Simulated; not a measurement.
# In2Pt: single points about a listed cell

Method: DFT PBE, scalar-relativistic, plane waves, PAW.

**1. Starting point**

It takes space group Fm-3m (No. 225, cubic). Conventional cell: a = 6.364 Å, b = 6.364 Å, c = 6.364 Å, α = 90.00°, β = 90.00°, γ = 90.00°. In (site symmetry -43m) is surrounded by 4 Pt at 2.76 Å. Pt (site symmetry m-3m) has 8 In at 2.76 Å as nearest neighbours.

Structure file:

```cif
data_structure
_symmetry_space_group_name_H-M 'P 1'
_symmetry_Int_Tables_number 1
_cell_length_a 4.5000
_cell_length_b 4.5000
_cell_length_c 4.5000
_cell_angle_alpha 60.000
_cell_angle_beta 60.000
_cell_angle_gamma 60.000
_cell_volume 64.44
loop_
_atom_site_label
_atom_site_type_symbol
_atom_site_fract_x
_atom_site_fract_y
_atom_site_fract_z
_atom_site_occupancy
In1 In 0.25000 0.25000 0.25000 1
In2 In 0.75000 0.75000 0.75000 1
Pt1 Pt 0.00000 0.00000 0.00000 1
```

The structure comes from the Crystallography Open Database.

**2. Functional and cell changed: r2SCAN**

What differs from the listed cell: strain xx, yy, zz, yz, xz, xy = -2.2, -2.2, -2.2, +0.0, +0.0, +0.0 %.

input.yaml

```yaml
crystal:
  lattice:
    - [0.0, 3.1124733, 3.1124733]
    - [3.1124733, 0.0, 3.1124733]
    - [3.1124733, 3.1124733, 0.0]
  atoms:
    - { symbol: In, position: [0.25, 0.25, 0.25] }
    - { symbol: In, position: [0.75, 0.75, 0.75] }
    - { symbol: Pt, position: [0.0, 0.0, 0.0] }
basis:
  ecutwfc: 500
kpoints:
  mp_grid: { grid: [12, 12, 12] }
hamiltonian:
  xc: r2scan
scf:
  occupations: { method: gaussian, width: 0.1 }
output:
  forces: true
  stress: true
  eigenvalues: true
```

The run is started by

```console
dft run input.yaml --threads 1 --pin off --max-ram 1331MiB --backend cpu --events-out ev --progress --plain --runs-dir out
```

Q: Estimate wall time and peak memory on 1 thread of an x86-64 CPU, shared host.

About 26 s, with a peak of 0.65 GiB.
